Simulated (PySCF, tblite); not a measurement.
# C₂H₁₀BeN₂ (+2), an ion with solvent molecules as drawn: NMR shifts, interaction energy, spin-spin couplings and electronic excitations, part 2 of 3

tblite 0.8.0 and PySCF 2.14.0. Atoms count from 0, parts from 1. Earlier steps stand in the parts before.

## (5) Counterpoise and decomposition: wB97M-D3(BJ)/def2-SVPD

What the job is given:

```
{"job": {"kind": "inter", "xc": "wB97M-D3(BJ)", "basis": "def2-SVPD", "pairs": false}, "charge": 2, "multiplicity": 1, "parts": [{"atoms": "0-0", "charge": 2, "multiplicity": 1}, {"atoms": "1-7", "charge": 0, "multiplicity": 1}, {"atoms": "8-14", "charge": 0, "multiplicity": 1}]}
Be    10.052629     7.700270   -10.900713
C      9.273006     5.239042   -10.460917
N      9.173485     6.663194    -9.961105
H      9.686577     4.602244    -9.672624
H      9.927961     5.182521   -11.340245
H      8.277632     4.879641   -10.740375
H      8.187520     6.943432    -9.921329
H      9.480964     6.703232    -8.983282
C    -14.965939    -7.341066    15.959389
N    -14.151223    -7.827237    16.807964
H     10.770082     8.473839   -11.683803
H    -15.563129    -8.012703    15.334463
H    -15.062234    -6.255067    15.861632
H    -13.578170    -7.230820    17.408009
H    -14.033908    -8.835159    16.928330
```

Level: wB97M-D3(BJ)/def2-SVPD interaction energy, counterpoise and uncorrected, gas phase.

The log of the run:

```text
part 1, own basis, geometry of the cluster
coarse grid: 5088 points
cycle   1  E = -13.6594112012  dE =  9.973e-01  |g| = 4.209e-02  |ddm| = 1.596e+00
cycle   2  E = -13.6596112564  dE = -2.001e-04  |g| = 1.640e-03  |ddm| = 2.513e-02
cycle   3  E = -13.6596115675  dE = -3.111e-07  |g| = 1.688e-05  |ddm| = 8.631e-04
final grid: 11032 points
cycle   4  E = -13.6596117091  dE = -3.391e-11  |g| = 8.410e-07  |ddm| = 6.097e-06
converged SCF energy = -13.6596117091

part 2, own basis, geometry of the cluster
coarse grid: 22664 points
cycle   1  E = -95.7852927545  dE = -7.646e-02  |g| = 2.513e-01  |ddm| = 2.858e+00
cycle   2  E = -95.7934736010  dE = -8.181e-03  |g| = 2.062e-01  |ddm| = 1.113e+00
cycle   3  E = -95.8020425746  dE = -8.569e-03  |g| = 2.751e-02  |ddm| = 3.400e-01
cycle   4  E = -95.8022345149  dE = -1.919e-04  |g| = 5.719e-03  |ddm| = 6.085e-02
cycle   5  E = -95.8022485985  dE = -1.408e-05  |g| = 1.088e-03  |ddm| = 2.718e-02
cycle   6  E = -95.8022493741  dE = -7.755e-07  |g| = 4.725e-04  |ddm| = 7.638e-03
final grid: 49064 points
cycle   7  E = -95.8022351720  dE = -9.780e-08  |g| = 2.709e-04  |ddm| = 2.285e-03
cycle   8  E = -95.8022351935  dE = -2.149e-08  |g| = 1.966e-04  |ddm| = 1.115e-03
cycle   9  E = -95.8022352041  dE = -1.066e-08  |g| = 3.423e-05  |ddm| = 3.008e-04
cycle  10  E = -95.8022352058  dE = -1.678e-09  |g| = 1.842e-05  |ddm| = 4.294e-04
cycle  11  E = -95.8022352059  dE = -1.171e-10  |g| = 2.586e-06  |ddm| = 5.144e-05
converged SCF energy = -95.8022352059

part 3, own basis, geometry of the cluster
coarse grid: 22664 points
cycle   1  E = -95.3595596446  dE =  3.764e-01  |g| = 3.670e-01  |ddm| = 3.000e+00
cycle   2  E = -94.7444670111  dE =  6.151e-01  |g| = 1.020e+00  |ddm| = 2.036e+00
cycle   3  E = -94.9416164013  dE = -1.971e-01  |g| = 5.791e-01  |ddm| = 4.712e-01
cycle   4  E = -95.3338638601  dE = -3.922e-01  |g| = 4.765e-01  |ddm| = 1.872e+00
cycle   5  E = -95.3343009419  dE = -4.371e-04  |g| = 4.754e-01  |ddm| = 2.662e-02
cycle   6  E = -95.3344539856  dE = -1.530e-04  |g| = 4.742e-01  |ddm| = 1.165e-02
cycle   7  E = -95.3365827374  dE = -2.129e-03  |g| = 4.677e-01  |ddm| = 2.005e-02
cycle   8  E = -95.3619330518  dE = -2.535e-02  |g| = 3.865e-01  |ddm| = 1.524e-01
cycle   9  E = -94.8827048288  dE =  4.792e-01  |g| = 7.293e-01  |ddm| = 1.930e+00
cycle  10  E = -94.8958387812  dE = -1.313e-02  |g| = 7.002e-01  |ddm| = 5.422e-02
cycle  11  E = -94.8401646781  dE =  5.567e-02  |g| = 8.104e-01  |ddm| = 2.614e-01
...
cycle 199  E = -95.3592132627  dE = -3.081e-02  |g| = 3.908e-01  |ddm| = 1.920e-01
cycle 200  E = -94.8970026822  dE =  4.622e-01  |g| = 6.989e-01  |ddm| = 1.922e+00
cycle 201  E = -94.8785969830  dE =  1.841e-02  |g| = 7.389e-01  |ddm| = 1.985e-01
cycle 202  E = -94.8731089707  dE =  5.488e-03  |g| = 7.488e-01  |ddm| = 2.213e-01
cycle 203  E = -94.9065737069  dE = -3.346e-02  |g| = 6.765e-01  |ddm| = 2.454e-01
cycle 204  E = -94.8993823897  dE =  7.191e-03  |g| = 6.932e-01  |ddm| = 3.690e-01
cycle 205  E = -94.9047282776  dE = -5.346e-03  |g| = 6.810e-01  |ddm| = 5.097e-01
cycle 206  E = -94.9155207730  dE = -1.079e-02  |g| = 6.560e-01  |ddm| = 1.659e-01
not converged; second-order solver
second-order solver failed: KeyError
SCF not converged, last energy = -94.9155207730

part 1, own basis, relaxed alone: E = -13.6596117091 (as before)

part 2, own basis, relaxed alone
coarse grid: 22664 points
cycle   1  E = -95.7906263366  dE =  4.282e-03  |g| = 2.492e-01  |ddm| = 2.916e+00
cycle   2  E = -95.7987339304  dE = -8.108e-03  |g| = 2.009e-01  |ddm| = 1.177e+00
cycle   3  E = -95.8067848833  dE = -8.051e-03  |g| = 2.527e-02  |ddm| = 3.879e-01
cycle   4  E = -95.8069530607  dE = -1.682e-04  |g| = 5.428e-03  |ddm| = 7.369e-02
cycle   5  E = -95.8069654997  dE = -1.244e-05  |g| = 9.328e-04  |ddm| = 3.507e-02
cycle   6  E = -95.8069661581  dE = -6.584e-07  |g| = 2.960e-04  |ddm| = 1.183e-02
final grid: 49064 points
cycle   7  E = -95.8069515572  dE = -5.848e-08  |g| = 1.380e-04  |ddm| = 3.445e-03
cycle   8  E = -95.8069515670  dE = -9.778e-09  |g| = 9.467e-05  |ddm| = 1.430e-03
cycle   9  E = -95.8069515698  dE = -2.803e-09  |g| = 2.499e-05  |ddm| = 2.738e-04
cycle  10  E = -95.8069515706  dE = -8.343e-10  |g| = 1.008e-05  |ddm| = 5.220e-04
converged SCF energy = -95.8069515706

part 3, own basis, relaxed alone: E = -95.8069515706 (as before)
```

It took 34 s on 1 thread of Arm Neoverse V1, shared host; peak memory 0.56 GiB.

Diagnosis: The job runs 4 SCFs, and not all converged: the worst ends at a gradient of 6.6e-01 after 206 cycles. The remedy is to start from other orbitals (another state, or a smaller basis): the driver's own restarts with a level shift or a second-order solver have failed already. Numbers from the part that failed are no properties of the molecule.

The likelier root: H10 lies 41 Å from the rest of its part, so a closed-shell part as drawn is torn, and the parts need drawing anew.

## (6) Counterpoise and decomposition: PBE0-D3(BJ)/def2-SVPD

The job, as its differences from that of step 5:

```diff
@@ -1,2 +1,2 @@
-{"job": {"kind": "inter", "xc": "wB97M-D3(BJ)", "basis": "def2-SVPD", "pairs": false}, "charge": 2, "multiplicity": 1, "parts": [{"atoms": "0-0", "charge": 2, "multiplicity": 1}, {"atoms": "1-7", "charge": 0, "multiplicity": 1}, {"atoms": "8-14", "charge": 0, "multiplicity": 1}]}
+{"job": {"kind": "inter", "xc": "PBE0", "basis": "def2-SVPD", "disp": "d3bj"}, "charge": 2, "multiplicity": 1, "parts": [{"atoms": "0-0", "charge": 2, "multiplicity": 1}, {"atoms": "1-7", "charge": 0, "multiplicity": 1}, {"atoms": "8-14", "charge": 0, "multiplicity": 1}]}
 Be    10.052629     7.700270   -10.900713
```

With the program's defaults for keys left out, this is: PBE0-D3(BJ)/def2-SVPD interaction energy, counterpoise and uncorrected, gas phase.

The log of the run:

```text
part 1, own basis, geometry of the cluster
coarse grid: 1064 points
cycle   1  E = -13.6241183908  dE =  9.957e-01  |g| = 5.306e-02  |ddm| = 1.600e+00
cycle   2  E = -13.6244371984  dE = -3.188e-04  |g| = 2.687e-04  |ddm| = 3.030e-02
cycle   3  E = -13.6244372065  dE = -8.134e-09  |g| = 3.103e-06  |ddm| = 8.105e-05
final grid: 11032 points
cycle   4  E = -13.6209662667  dE = -2.300e-07  |g| = 6.421e-06  |ddm| = 8.560e-04
cycle   5  E = -13.6209662667  dE = -4.700e-12  |g| = 8.641e-08  |ddm| = 1.715e-06
converged SCF energy = -13.6209662667

part 2, own basis, geometry of the cluster
coarse grid: 5248 points
cycle   1  E = -95.6417732166  dE = -1.011e-01  |g| = 2.977e-01  |ddm| = 2.766e+00
cycle   2  E = -95.6298264632  dE =  1.195e-02  |g| = 3.864e-01  |ddm| = 1.487e+00
cycle   3  E = -95.6641453604  dE = -3.432e-02  |g| = 3.363e-02  |ddm| = 7.228e-01
cycle   4  E = -95.6643602454  dE = -2.149e-04  |g| = 1.257e-02  |ddm| = 4.177e-02
cycle   5  E = -95.6643955667  dE = -3.532e-05  |g| = 2.965e-03  |ddm| = 1.461e-02
cycle   6  E = -95.6643977062  dE = -2.140e-06  |g| = 2.313e-04  |ddm| = 5.593e-03
final grid: 49064 points
cycle   7  E = -95.6733069459  dE = -1.228e-05  |g| = 6.158e-03  |ddm| = 3.427e-02
cycle   8  E = -95.6733027013  dE =  4.245e-06  |g| = 7.530e-03  |ddm| = 1.986e-02
cycle   9  E = -95.6733162873  dE = -1.359e-05  |g| = 5.782e-04  |ddm| = 1.090e-02
cycle  10  E = -95.6733163580  dE = -7.080e-08  |g| = 1.363e-04  |ddm| = 8.944e-04
cycle  11  E = -95.6733163621  dE = -4.077e-09  |g| = 1.478e-05  |ddm| = 1.827e-04
cycle  12  E = -95.6733163622  dE = -5.900e-11  |g| = 1.257e-06  |ddm| = 4.327e-05
converged SCF energy = -95.6733163622

part 3, own basis, geometry of the cluster
coarse grid: 5248 points
cycle   1  E = -95.2391390000  dE =  3.534e-01  |g| = 2.832e-01  |ddm| = 2.877e+00
cycle   2  E = -94.6224674988  dE =  6.167e-01  |g| = 9.665e-01  |ddm| = 2.029e+00
cycle   3  E = -94.7685510072  dE = -1.461e-01  |g| = 6.494e-01  |ddm| = 3.207e-01
cycle   4  E = -95.2071591270  dE = -4.386e-01  |g| = 4.437e-01  |ddm| = 1.937e+00
cycle   5  E = -95.2095452349  dE = -2.386e-03  |g| = 4.360e-01  |ddm| = 4.751e-02
cycle   6  E = -95.2091403599  dE =  4.049e-04  |g| = 4.363e-01  |ddm| = 1.280e-02
cycle   7  E = -95.2148756719  dE = -5.735e-03  |g| = 4.185e-01  |ddm| = 2.925e-02
cycle   8  E = -94.7225391431  dE =  4.923e-01  |g| = 7.610e-01  |ddm| = 1.994e+00
cycle   9  E = -94.7230298554  dE = -4.907e-04  |g| = 7.606e-01  |ddm| = 1.180e-02
cycle  10  E = -94.7130704905  dE =  9.959e-03  |g| = 7.811e-01  |ddm| = 3.585e-02
cycle  11  E = -94.7082097521  dE =  4.861e-03  |g| = 7.897e-01  |ddm| = 2.373e-02
...
cycle 183  E = -95.2316622803  dE = -5.534e-01  |g| = 3.662e-01  |ddm| = 2.048e+00
cycle 184  E = -95.1958059470  dE =  3.586e-02  |g| = 4.846e-01  |ddm| = 2.172e-01
cycle 185  E = -95.1940476900  dE =  1.758e-03  |g| = 4.918e-01  |ddm| = 4.417e-02
cycle 186  E = -95.2610591445  dE = -6.701e-02  |g| = 2.593e-01  |ddm| = 4.336e-01
cycle 187  E = -94.7341017529  dE =  5.270e-01  |g| = 7.581e-01  |ddm| = 1.987e+00
cycle 188  E = -94.7249834004  dE =  9.118e-03  |g| = 7.767e-01  |ddm| = 4.833e-02
cycle 189  E = -94.7260170634  dE = -1.034e-03  |g| = 7.752e-01  |ddm| = 2.513e-02
cycle 190  E = -94.7299923354  dE = -3.975e-03  |g| = 7.678e-01  |ddm| = 2.655e-02
not converged; second-order solver
second-order solver failed: KeyError
SCF not converged, last energy = -94.7299923354

part 1, own basis, relaxed alone: E = -13.6209662667 (as before)

part 2, own basis, relaxed alone
coarse grid: 5248 points
cycle   1  E = -95.6463946222  dE = -3.424e-02  |g| = 3.086e-01  |ddm| = 2.812e+00
cycle   2  E = -95.6335729005  dE =  1.282e-02  |g| = 3.994e-01  |ddm| = 1.768e+00
cycle   3  E = -95.6701266313  dE = -3.655e-02  |g| = 2.923e-02  |ddm| = 9.226e-01
cycle   4  E = -95.6702878289  dE = -1.612e-04  |g| = 1.093e-02  |ddm| = 3.828e-02
cycle   5  E = -95.6703135237  dE = -2.569e-05  |g| = 2.893e-03  |ddm| = 1.229e-02
cycle   6  E = -95.6703155120  dE = -1.988e-06  |g| = 2.382e-04  |ddm| = 6.282e-03
final grid: 49064 points
cycle   7  E = -95.6786988854  dE = -1.028e-05  |g| = 5.811e-03  |ddm| = 2.947e-02
cycle   8  E = -95.6786945838  dE =  4.302e-06  |g| = 7.284e-03  |ddm| = 2.204e-02
cycle   9  E = -95.6787071005  dE = -1.252e-05  |g| = 4.737e-04  |ddm| = 1.238e-02
cycle  10  E = -95.6787071486  dE = -4.805e-08  |g| = 1.116e-04  |ddm| = 8.754e-04
cycle  11  E = -95.6787071513  dE = -2.688e-09  |g| = 1.494e-05  |ddm| = 1.427e-04
cycle  12  E = -95.6787071513  dE = -5.898e-11  |g| = 1.591e-06  |ddm| = 3.935e-05
converged SCF energy = -95.6787071513

part 3, own basis, relaxed alone: E = -95.6787071513 (as before)
```

Run time: 16 s. Hardware: 1 thread of Arm Neoverse V1, shared host; peak memory 0.52 GiB.

Why it failed: The job runs 4 SCFs, and not all converged: the worst ends at a gradient of 7.7e-01 after 190 cycles. Cure: start from other orbitals (another state, or a smaller basis): the driver's own restarts with a level shift or a second-order solver have failed already. Numbers from the part that failed are no properties of the molecule.

The likelier root: H10 lies 41 Å from the rest of its part, so a closed-shell part as drawn is torn, and the parts need drawing anew.

(Continued in part 3 of 3.)
